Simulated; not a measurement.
# CdAs2C: how the settings move a single-point run

Aim: see which settings change the result for CdAs2C, by how much, and at what cost. The cell is built on a prototype (ordering on wurtzite) and needn't be the phase found in nature.

Program: an electronic-structure code. Level of theory: reference: DFT, r2SCAN, plane waves, PAW. These are calculated values, not measurements.

## 1. The system as given

Symmetry: P3m1, No. 156, trigonal system. Conventional cell: a = 3.035 Å, b = 3.035 Å, c = 9.248 Å, α = 90.00°, β = 90.00°, γ = 120.00°. Cd (site symmetry 3m) has 6 Cd at 3.03 Å and 1 As at 3.09 Å as nearest neighbours. C (site symmetry 3m) is surrounded by 4 As at 1.98 Å. Around As (site symmetry 3m) lie 3 C at 1.98 Å. Around As (site symmetry 3m) lie 1 C at 1.98 Å.

Coordinates:

```cif
data_structure
_symmetry_space_group_name_H-M 'P 1'
_symmetry_Int_Tables_number 1
_cell_length_a 3.0347
_cell_length_b 3.0347
_cell_length_c 9.2479
_cell_angle_alpha 90.000
_cell_angle_beta 90.000
_cell_angle_gamma 120.000
_cell_volume 73.76
loop_
_atom_site_label
_atom_site_type_symbol
_atom_site_fract_x
_atom_site_fract_y
_atom_site_fract_z
_atom_site_occupancy
Cd1 Cd 0.33333 0.66667 0.08367 1
C1 C 0.66667 0.33333 0.51752 1
As1 As 0.33333 0.66667 0.41769 1
As2 As 0.66667 0.33333 0.73112 1
```

## 2. Reference

The input, input.yaml:

```yaml
crystal:
  lattice:
    - [3.034723125, 0.0, 0.0]
    - [-1.5173615625, 2.6281473197, 0.0]
    - [0.0, 0.0, 9.2478951924]
  atoms:
    - { symbol: Cd, position: [0.3333333333, 0.6666666667, 0.0836712379] }
    - { symbol: C, position: [0.6666666667, 0.3333333333, 0.5175188555] }
    - { symbol: As, position: [0.3333333333, 0.6666666667, 0.4176921165] }
    - { symbol: As, position: [0.6666666667, 0.3333333333, 0.73111779] }
kpoints:
  mp_grid: { grid: [6, 6, 2] }
hamiltonian:
  xc: r2scan
scf:
  occupations: { method: fermi_dirac, width: 0.02 }
  n_extra_bands: 5
output:
  forces: true
  stress: true
  eigenvalues: true
```

Command:

```console
> dft run input.yaml --threads 4 --pin off --max-ram 3686MiB --backend cpu --events-out ev --progress --plain --runs-dir out
```

The program printed, cut to the lines that bear on the results:

```text
Warning: RAYON_NUM_THREADS=4 ignored (pool sized by the plan → 4); use --threads N
scf.n_extra_bands = 5 over 27 filled bands (N_el = 54.0): the run solves 32 bands
[...]
Pseudopotentials: kind: paw
Pseudopotential: Cd, paw, valence charge 20, recommended cutoff 500 eV (meta_gga), Cd.paw
Pseudopotential: C, paw, valence charge 4, recommended cutoff 500 eV (meta_gga), C.paw
Pseudopotential: As, paw, valence charge 15, recommended cutoff 500 eV (meta_gga), As.paw
Functional definition: r2SCAN
[...]
Crystal: 4 atoms, lattice volume = 73.758 Å³
Basis set: ecut = 500 eV, 1929 PW (Γ), exchange–correlation on 96×96×288 points (64 copies of the dense FFT grid, shifted against one another)
Bands: 32, of which v1, the nominal top of the filled ones, is band 27 counted from 1 (26 counted from 0)
Symmetry: 6 space group operations
Space group: P3m1 (ITA 156), of the structure as read, at distance tolerance 4.2e-5 Å
k-points: 14 of 72 (time reversal used)
[...]
SCF iter   1: F=—  HF=-18246.987108 eV  |F-HF|=—  |Δ(HF+E_count)|=         —  Δρ=6.97e-3  dr2=9.80e-2  dr2_τ=1.05e-1  ethr=1.77e-3  ⟨swp⟩=6.0  Hψ=1689  notcnv=0
[...]
SCF iter  10: F=-18247.013134 eV  HF=-18247.013135 eV  |F-HF|=2.90e-8  |Δ(HF+E_count)|=   1.50e-8  Δρ=4.09e-6  dr2=4.56e-8  dr2_τ=1.05e-9  ethr=1.85e-10  ⟨swp⟩=8.1  Hψ=1601  notcnv=0
[...]
SCF converged after 10 iterations
Free energy (F): -18247.013134 eV
[...]
E sigma→0 (E₀):  -18247.009412 eV
Entropy (-TS):   -0.007445 eV (-1.861 meV/atom)
Fermi energy:    11.152292 eV
[...]
--- Forces (eV/Å), atoms counted from 1 ---
  atom   1  Cd     0.00000000     0.00000000     0.00377818
  atom   2  C     -0.00000000     0.00000000     0.03483177
  atom   3  As     0.00000000     0.00000000     0.05659169
  atom   4  As     0.00000000     0.00000000    -0.09512036
[...]
--- Stress (GPa, compression-positive) ---
        0.835466       0.000000      -0.000000
        0.000000       0.835466      -0.000000
        0.000000      -0.000000       0.164795
  P = ⅓ Tr σ = 0.6119 GPa (6.119 kbar)
--- Band table (eV; the first three rows and the last of 14) ---
[...]
```

Wall time 4.8 s (4 threads of an x86-64 CPU, shared host); peak memory 0.54 GiB.

## 3. Changed: ecutwfc 900

Changes to input.yaml since step 2:

```diff
@@ -21 +21,3 @@
   eigenvalues: true
+basis:
+  ecutwfc: 900
```

Command:

```console
> dft run input.yaml --threads 4 --pin off --max-ram 3686MiB --backend cpu --events-out ev --progress --plain --runs-dir out
```

The program printed, cut to the lines that bear on the results:

```text
Warning: RAYON_NUM_THREADS=4 ignored (pool sized by the plan → 4); use --threads N
scf.n_extra_bands = 5 over 27 filled bands (N_el = 54.0): the run solves 32 bands
[...]
Pseudopotentials: kind: paw
Pseudopotential: Cd, paw, valence charge 20, recommended cutoff 500 eV (meta_gga), Cd.paw
Pseudopotential: C, paw, valence charge 4, recommended cutoff 500 eV (meta_gga), C.paw
Pseudopotential: As, paw, valence charge 15, recommended cutoff 500 eV (meta_gga), As.paw
Functional definition: r2SCAN
[...]
Crystal: 4 atoms, lattice volume = 73.758 Å³
Basis set: ecut = 900 eV, 4551 PW (Γ), exchange–correlation on 120×120×384 points (64 copies of the dense FFT grid, shifted against one another)
Bands: 32, of which v1, the nominal top of the filled ones, is band 27 counted from 1 (26 counted from 0)
Symmetry: 6 space group operations
Space group: P3m1 (ITA 156), of the structure as read, at distance tolerance 4.2e-5 Å
[...]
SCF iter   1: F=—  HF=-18246.995125 eV  |F-HF|=—  |Δ(HF+E_count)|=         —  Δρ=7.11e-3  dr2=9.83e-2  dr2_τ=1.04e-1  ethr=1.77e-3  ⟨swp⟩=6.2  Hψ=1696  notcnv=0
[...]
SCF iter  10: F=-18247.020856 eV  HF=-18247.020856 eV  |F-HF|=2.88e-8  |Δ(HF+E_count)|=   1.37e-8  Δρ=3.97e-6  dr2=4.48e-8  dr2_τ=9.13e-10  ethr=1.85e-10  ⟨swp⟩=8.4  Hψ=1628  notcnv=0
[...]
SCF converged after 10 iterations
Free energy (F): -18247.020856 eV
[...]
E sigma→0 (E₀):  -18247.017134 eV
Entropy (-TS):   -0.007444 eV (-1.861 meV/atom)
Fermi energy:    11.152205 eV
[...]
--- Forces (eV/Å), atoms counted from 1 ---
  atom   1  Cd     0.00000000     0.00000000     0.00394292
  atom   2  C      0.00000000     0.00000000     0.03450602
  atom   3  As     0.00000000     0.00000000     0.05780586
  atom   4  As    -0.00000000     0.00000000    -0.09617173
[...]
--- Stress (GPa, compression-positive) ---
        0.825119       0.000000       0.000000
        0.000000       0.825119      -0.000000
        0.000000      -0.000000       0.154655
  P = ⅓ Tr σ = 0.6016 GPa (6.016 kbar)
--- Band table (eV; the first three rows and the last of 14) ---
[...]
```

Wall time 8.9 s (4 threads of an x86-64 CPU, shared host); peak memory 0.79 GiB.

Changing the cutoff moves the energy by -1.9 meV/atom. More plane waves (900 against 500 eV) lower the energy, so the reference carries about that much basis error. Cost: 8.9 s against 4.8 s.

## 4. Changing settings: mixing.ndim 1

Changes to input.yaml since step 2:

```diff
@@ -17,2 +17,4 @@
   n_extra_bands: 5
+  mixing: { ndim: 1 }
+  max_iter: 76
 output:
```

Command:

```console
> dft run input.yaml --threads 4 --pin off --max-ram 3686MiB --backend cpu --events-out ev --progress --plain --runs-dir out
```

The program printed, cut to the lines that bear on the results:

```text
Warning: RAYON_NUM_THREADS=4 ignored (pool sized by the plan → 4); use --threads N
scf.n_extra_bands = 5 over 27 filled bands (N_el = 54.0): the run solves 32 bands
[...]
Pseudopotentials: kind: paw
Pseudopotential: Cd, paw, valence charge 20, recommended cutoff 500 eV (meta_gga), Cd.paw
Pseudopotential: C, paw, valence charge 4, recommended cutoff 500 eV (meta_gga), C.paw
Pseudopotential: As, paw, valence charge 15, recommended cutoff 500 eV (meta_gga), As.paw
Functional definition: r2SCAN
[...]
Crystal: 4 atoms, lattice volume = 73.758 Å³
Basis set: ecut = 500 eV, 1929 PW (Γ), exchange–correlation on 96×96×288 points (64 copies of the dense FFT grid, shifted against one another)
Bands: 32, of which v1, the nominal top of the filled ones, is band 27 counted from 1 (26 counted from 0)
Symmetry: 6 space group operations
Space group: P3m1 (ITA 156), of the structure as read, at distance tolerance 4.2e-5 Å
[...]
SCF iter   1: F=—  HF=-18246.987108 eV  |F-HF|=—  |Δ(HF+E_count)|=         —  Δρ=6.97e-3  dr2=9.80e-2  dr2_τ=1.05e-1  ethr=1.77e-3  ⟨swp⟩=6.0  Hψ=1689  notcnv=0
[...]
SCF iter  37: F=-18247.013134 eV  HF=-18247.013135 eV  |F-HF|=2.45e-8  |Δ(HF+E_count)|=   1.76e-9  Δρ=1.57e-6  dr2=2.74e-8  dr2_τ=2.13e-11  ethr=6.86e-11  ⟨swp⟩=5.9  Hψ=1173  notcnv=0
[...]
SCF converged after 37 iterations
Free energy (F): -18247.013134 eV
[...]
E sigma→0 (E₀):  -18247.009412 eV
Entropy (-TS):   -0.007445 eV (-1.861 meV/atom)
Fermi energy:    11.152251 eV
[...]
--- Forces (eV/Å), atoms counted from 1 ---
  atom   1  Cd     0.00000000     0.00000000     0.00371745
  atom   2  C      0.00000000     0.00000000     0.03486127
  atom   3  As     0.00000000     0.00000000     0.05650816
  atom   4  As     0.00000000     0.00000000    -0.09511248
[...]
--- Stress (GPa, compression-positive) ---
        0.835496       0.000000       0.000000
        0.000000       0.835496      -0.000000
       -0.000000      -0.000000       0.164961
  P = ⅓ Tr σ = 0.6120 GPa (6.120 kbar)
--- Band table (eV; the first three rows and the last of 14) ---
[...]
```

Run time: 10 s. Hardware: 4 threads of an x86-64 CPU, shared host; peak memory 0.53 GiB.

With the changed mixing the energy agrees within 0.5 meV/atom. Cost: 37 SCF cycles against 10, 10 s against 4.8 s.

## 5. Changed: occupations.method gaussian, occupations.width 0.5

Changes to input.yaml since step 2:

```diff
@@ -15,3 +15,3 @@
 scf:
-  occupations: { method: fermi_dirac, width: 0.02 }
+  occupations: { method: gaussian, width: 0.5 }
   n_extra_bands: 5
```

Command:

```console
> dft run input.yaml --threads 4 --pin off --max-ram 3686MiB --backend cpu --events-out ev --progress --plain --runs-dir out
```

The program printed, cut to the lines that bear on the results:

```text
Warning: RAYON_NUM_THREADS=4 ignored (pool sized by the plan → 4); use --threads N
scf.n_extra_bands = 5 over 27 filled bands (N_el = 54.0): the run solves 32 bands
[...]
Pseudopotentials: kind: paw
Pseudopotential: Cd, paw, valence charge 20, recommended cutoff 500 eV (meta_gga), Cd.paw
Pseudopotential: C, paw, valence charge 4, recommended cutoff 500 eV (meta_gga), C.paw
Pseudopotential: As, paw, valence charge 15, recommended cutoff 500 eV (meta_gga), As.paw
Functional definition: r2SCAN
[...]
Crystal: 4 atoms, lattice volume = 73.758 Å³
Basis set: ecut = 500 eV, 1929 PW (Γ), exchange–correlation on 96×96×288 points (64 copies of the dense FFT grid, shifted against one another)
Bands: 32, of which v1, the nominal top of the filled ones, is band 27 counted from 1 (26 counted from 0)
Symmetry: 6 space group operations
Space group: P3m1 (ITA 156), of the structure as read, at distance tolerance 4.2e-5 Å
[...]
SCF iter   1: F=—  HF=-18247.081179 eV  |F-HF|=—  |Δ(HF+E_count)|=         —  Δρ=7.07e-3  dr2=1.13e-1  dr2_τ=1.05e-1  ethr=1.77e-3  ⟨swp⟩=4.9  Hψ=1525  notcnv=0
[...]
SCF iter  10: F=-18247.105026 eV  HF=-18247.105026 eV  |F-HF|=1.97e-8  |Δ(HF+E_count)|=   1.95e-9  Δρ=3.93e-6  dr2=3.43e-8  dr2_τ=9.00e-10  ethr=1.85e-10  ⟨swp⟩=5.0  Hψ=1517  notcnv=0
[...]
SCF converged after 10 iterations
Free energy (F): -18247.105026 eV
[...]
E sigma→0 (E₀):  -18247.044680 eV
Entropy (-TS):   -0.120691 eV (-30.173 meV/atom)
Fermi energy:    11.290172 eV
[...]
--- Forces (eV/Å), atoms counted from 1 ---
  atom   1  Cd    -0.00000000     0.00000000    -0.01447306
  atom   2  C      0.00000000     0.00000000     0.03579369
  atom   3  As     0.00000000     0.00000000     0.07983437
  atom   4  As     0.00000000     0.00000000    -0.10111566
[...]
--- Stress (GPa, compression-positive) ---
        0.719508       0.000000       0.000000
        0.000000       0.719508      -0.000000
        0.000000      -0.000000       0.171177
  P = ⅓ Tr σ = 0.5367 GPa (5.367 kbar)
--- Band table (eV; the first three rows and the last of 14) ---
[...]
```

Wall time 4.7 s (4 threads of an x86-64 CPU, shared host); peak memory 0.54 GiB.

Changing the smearing moves the energy by -8.8 meV/atom (σ→0 values).

## 6. Variant: occupations.method methfessel_paxton, occupations.width 0.05

Changes to input.yaml since step 2:

```diff
@@ -15,3 +15,3 @@
 scf:
-  occupations: { method: fermi_dirac, width: 0.02 }
+  occupations: { method: methfessel_paxton, width: 0.05 }
   n_extra_bands: 5
```

Command:

```console
> dft run input.yaml --threads 4 --pin off --max-ram 3686MiB --backend cpu --events-out ev --progress --plain --runs-dir out
```

The program printed, cut to the lines that bear on the results:

```text
Warning: RAYON_NUM_THREADS=4 ignored (pool sized by the plan → 4); use --threads N
scf.n_extra_bands = 5 over 27 filled bands (N_el = 54.0): the run solves 32 bands
[...]
Pseudopotentials: kind: paw
Pseudopotential: Cd, paw, valence charge 20, recommended cutoff 500 eV (meta_gga), Cd.paw
Pseudopotential: C, paw, valence charge 4, recommended cutoff 500 eV (meta_gga), C.paw
Pseudopotential: As, paw, valence charge 15, recommended cutoff 500 eV (meta_gga), As.paw
Functional definition: r2SCAN
[...]
Crystal: 4 atoms, lattice volume = 73.758 Å³
Basis set: ecut = 500 eV, 1929 PW (Γ), exchange–correlation on 96×96×288 points (64 copies of the dense FFT grid, shifted against one another)
Bands: 32, of which v1, the nominal top of the filled ones, is band 27 counted from 1 (26 counted from 0)
Symmetry: 6 space group operations
Space group: P3m1 (ITA 156), of the structure as read, at distance tolerance 4.2e-5 Å
[...]
SCF converged after 8 iterations
Stability not checked: this state was not tested for a lower state beside it, because cold or Methfessel-Paxton smearing, or corrected tetrahedra, fill the levels in a way that the test cannot read (fill_not_monotonic; see scf.lower_state_search)
Free energy (F): -18247.009292 eV
[...]
E sigma→0 (E₀):  -18247.008692 eV
Entropy (-TS):   -0.002397 eV (-0.599 meV/atom)
Fermi energy:    11.151822 eV
[...]
--- Forces (eV/Å), atoms counted from 1 ---
  atom   1  Cd     0.00000000     0.00000000     0.00366562
  atom   2  C      0.00000000     0.00000000     0.03662482
  atom   3  As     0.00000000     0.00000000     0.05609405
  atom   4  As     0.00000000     0.00000000    -0.09658366
[...]
--- Stress (GPa, compression-positive) ---
        0.854980      -0.000000       0.000000
       -0.000000       0.854980      -0.000000
       -0.000000      -0.000000       0.115204
  P = ⅓ Tr σ = 0.6084 GPa (6.084 kbar)
--- Band table (eV; the first three rows and the last of 14) ---
[...]
```

Run time: 4.7 s. Hardware: 4 threads of an x86-64 CPU, shared host; peak memory 0.54 GiB.

Changing the smearing leaves the energy as it was (+0.2 meV/atom). Cost: 8 SCF cycles against 10.

## 7. Variant: mp_grid.grid [3, 3, 3]

Changes to input.yaml since step 2:

```diff
@@ -11,3 +11,3 @@
 kpoints:
-  mp_grid: { grid: [6, 6, 2] }
+  mp_grid: { grid: [3, 3, 3] }
 hamiltonian:
```

Command:

```console
> dft run input.yaml --threads 4 --pin off --max-ram 3686MiB --backend cpu --events-out ev --progress --plain --runs-dir out
```

The program printed, cut to the lines that bear on the results:

```text
Warning: RAYON_NUM_THREADS=4 ignored (pool sized by the plan → 4); use --threads N
scf.n_extra_bands = 5 over 27 filled bands (N_el = 54.0): the run solves 32 bands
[...]
Pseudopotentials: kind: paw
Pseudopotential: Cd, paw, valence charge 20, recommended cutoff 500 eV (meta_gga), Cd.paw
Pseudopotential: C, paw, valence charge 4, recommended cutoff 500 eV (meta_gga), C.paw
Pseudopotential: As, paw, valence charge 15, recommended cutoff 500 eV (meta_gga), As.paw
Functional definition: r2SCAN
[...]
Crystal: 4 atoms, lattice volume = 73.758 Å³
Basis set: ecut = 500 eV, 1929 PW (Γ), exchange–correlation on 96×96×288 points (64 copies of the dense FFT grid, shifted against one another)
Bands: 32, of which v1, the nominal top of the filled ones, is band 27 counted from 1 (26 counted from 0)
Symmetry: 6 space group operations
Space group: P3m1 (ITA 156), of the structure as read, at distance tolerance 4.2e-5 Å
[...]
SCF iter   1: F=—  HF=-18247.520973 eV  |F-HF|=—  |Δ(HF+E_count)|=         —  Δρ=9.78e-3  dr2=5.46e-1  dr2_τ=1.40e-1  ethr=1.77e-3  ⟨swp⟩=6.6  Hψ=859  notcnv=0
[...]
SCF iter   9: F=-18247.443577 eV  HF=-18247.443577 eV  |F-HF|=9.89e-9  |Δ(HF+E_count)|=   3.96e-8  Δρ=3.53e-6  dr2=1.00e-8  dr2_τ=3.26e-10  ethr=1.85e-10  ⟨swp⟩=6.3  Hψ=873  notcnv=0
[...]
SCF converged after 9 iterations
Free energy (F): -18247.443577 eV
[...]
E sigma→0 (E₀):  -18247.442550 eV
Entropy (-TS):   -0.002054 eV (-0.513 meV/atom)
Fermi energy:    12.377464 eV
[...]
--- Forces (eV/Å), atoms counted from 1 ---
  atom   1  Cd     0.00000000    -0.00000000    -0.27531719
  atom   2  C      0.00000000     0.00000000    -0.37092577
  atom   3  As     0.00000000     0.00000000     0.52392282
  atom   4  As     0.00000000    -0.00000000     0.12236929
[...]
--- Stress (GPa, compression-positive) ---
       -2.326652       0.000000       0.000000
        0.000000      -2.326652      -0.000000
        0.000000      -0.000000       1.976182
  P = ⅓ Tr σ = -0.8924 GPa (-8.924 kbar)
--- Band table (eV; the first three rows and the last of 7) ---
[...]
```

It took 3.5 s on 4 threads of an x86-64 CPU, shared host; peak memory 0.54 GiB.

Changing the k-point mesh moves the energy by -107.6 meV/atom, and the pressure goes from 0.6 to -0.9 GPa and the largest force goes from 0.10 to 0.52 eV/Å. Sampling errors of the energy have no fixed sign.

## 8. A further run, with the input changed

Changes to input.yaml since step 2:

```diff
@@ -17,2 +17,3 @@
   n_extra_bands: 5
+  max_iter: 85
 output:
@@ -21 +22,4 @@
   eigenvalues: true
+magnetization:
+  spin_polarized: true
+  initial_magnetization: 2.0
```

Command:

```console
> dft run input.yaml --threads 4 --pin off --max-ram 3686MiB --backend cpu --events-out ev --progress --plain --runs-dir out
```

The program printed, cut to the lines that bear on the results:

```text
Warning: the band count 32 (scf.n_extra_bands) hosts the net moment |M| = 2.0000 μB (N_el = 54) but caps the reachable moment at 2·n_bands − N_el = 10.0000 μB, below the 34 bands that the automatic rule leaves for it — a moment growing past the seed, or the majority channel's smearing [...]
Warning: RAYON_NUM_THREADS=4 ignored (pool sized by the plan → 4); use --threads N
scf.n_extra_bands = 5 over 27 filled bands (N_el = 54.0): the run solves 32 bands
[...]
Pseudopotentials: kind: paw
Pseudopotential: Cd, paw, valence charge 20, recommended cutoff 500 eV (meta_gga), Cd.paw
Pseudopotential: C, paw, valence charge 4, recommended cutoff 500 eV (meta_gga), C.paw
Pseudopotential: As, paw, valence charge 15, recommended cutoff 500 eV (meta_gga), As.paw
Functional definition: r2SCAN
[...]
Crystal: 4 atoms, lattice volume = 73.758 Å³
Basis set: ecut = 500 eV, 1929 PW (Γ), exchange–correlation on 96×96×288 points (64 copies of the dense FFT grid, shifted against one another)
[...]
SCF converged after 17 iterations
Magnetization: 0.2778 μB (27.1389 up, 26.8611 down)
Absolute magnetization: 0.2869 μB (∫|ρ↑−ρ↓|, with the PAW one-centre terms)
Spin contamination: 0.0004 ħ² per cell (⟨S²⟩ above its minimum at these occupations)
Per-site moments (μB) at R_I (Å): [(0.007627183763790716, 1.2518232890620005), (-0.0030174874822617988, 0.8148279807790292), (0.0072414285030826375, 0.8169294376881326), (0.05903864227403388, 0.8148279807790292)]
Free energy (F): -18247.025401 eV
[...]
E sigma→0 (E₀):  -18247.024094 eV
Entropy (-TS):   -0.002614 eV (-0.654 meV/atom)
Fermi energy:    11.234684 eV
[...]
--- Forces (eV/Å), atoms counted from 1 ---
  atom   1  Cd     0.00000000     0.00000000     0.00050859
  atom   2  C     -0.00000000     0.00000000     0.01430743
  atom   3  As     0.00000000     0.00000000     0.05972051
  atom   4  As     0.00000000     0.00000000    -0.07453211
[...]
--- Stress (GPa, compression-positive) ---
        0.752982       0.000000       0.000000
        0.000000       0.752982      -0.000000
        0.000000      -0.000000       0.409877
  P = ⅓ Tr σ = 0.6386 GPa (6.386 kbar)
--- Band table (eV; the first three rows and the last of 28) ---
[...]
```

Run time: 16 s. Hardware: 4 threads of an x86-64 CPU, shared host; peak memory 0.57 GiB.

## 9. Checking the result

This run ends as converged, with warnings (moment headroom below auto, stability check not made). Its log warns: «the band count 32 (scf.n_extra_bands) hosts the net moment |M| = 2.0000 μB (N_el = 54) but caps the reachable moment at 2·n_bands − N_el = 10.0000 μB ...»



Changing the spin polarisation moves the energy by -3.1 meV/atom, and the absolute moment goes from 0.00 to 0.29 μB and the largest force goes from 0.10 to 0.07 eV/Å. The runs ended in different states; this one is the lower. Cost: 17 SCF cycles against 10, 16 s against 4.8 s.

## 10. Side by side

```tsv
run	ending	energy change	pressure (GPa)	gap (eV)	abs. moment (μB)	force (eV/Å)	cycles	time
reference	converged	0	0.6	0.00	0.00	0.10	10	4.8 s
1: ecutwfc 900	converged	-1.9 meV/atom	0.6	0.00	0.00	0.10	10	8.9 s
2: mixing.ndim 1	converged	0.0 meV/atom	0.6	0.00	0.00	0.10	37	10 s
3: occupations.method gaussian, occupations.width 0.5	converged	-8.8 meV/atom (σ→0)	0.5	0.00	0.00	0.10	10	4.7 s
4: occupations.method methfessel_paxton, occupations.width 0.05	converged	+0.2 meV/atom (σ→0)	0.6	0.00	0.00	0.10	8	4.7 s
5: mp_grid.grid [3, 3, 3]	converged	-107.6 meV/atom	-0.9	0.00	0.00	0.52	9	3.5 s
6: spin_polarized true, initial_magnetization 2.0	converged	-3.1 meV/atom	0.6	-	0.29	0.07	17	16 s
```

Residual by cycle in the longest SCF loop of each run; runs are numbered as in the table. The quantity is the density residual dr2, in eV.

```tsv
cycle	reference	run 1	run 2	run 3	run 4	run 5	run 6
1	0.098	0.0983	0.098	0.113	0.0979	0.546	3.21
4	8.0e-4	7.9e-4	0.0036	1.0e-3	1.4e-4	0.00106	0.0775
8	2.1e-6	2.1e-6	5.4e-4	2.1e-6	1.5e-8	1.2e-7	2.3e-4
11	-	-	1.5e-4	-	-	-	1.1e-5
14	-	-	4.8e-5	-	-	-	2.7e-8
17	-	-	1.6e-5	-	-	-	2.1e-10
21	-	-	4.1e-6	-	-	-	-
24	-	-	1.5e-6	-	-	-	-
27	-	-	5.9e-7	-	-	-	-
30	-	-	2.3e-7	-	-	-	-
34	-	-	6.8e-8	-	-	-	-
37	-	-	2.7e-8	-	-	-	-
```

**Reading.** Of the variants the dearest is «spin_polarized true, initial_magnetization 2.0» (16 s), the cheapest «mp_grid.grid [3, 3, 3]» (3.5 s), on a shared host.
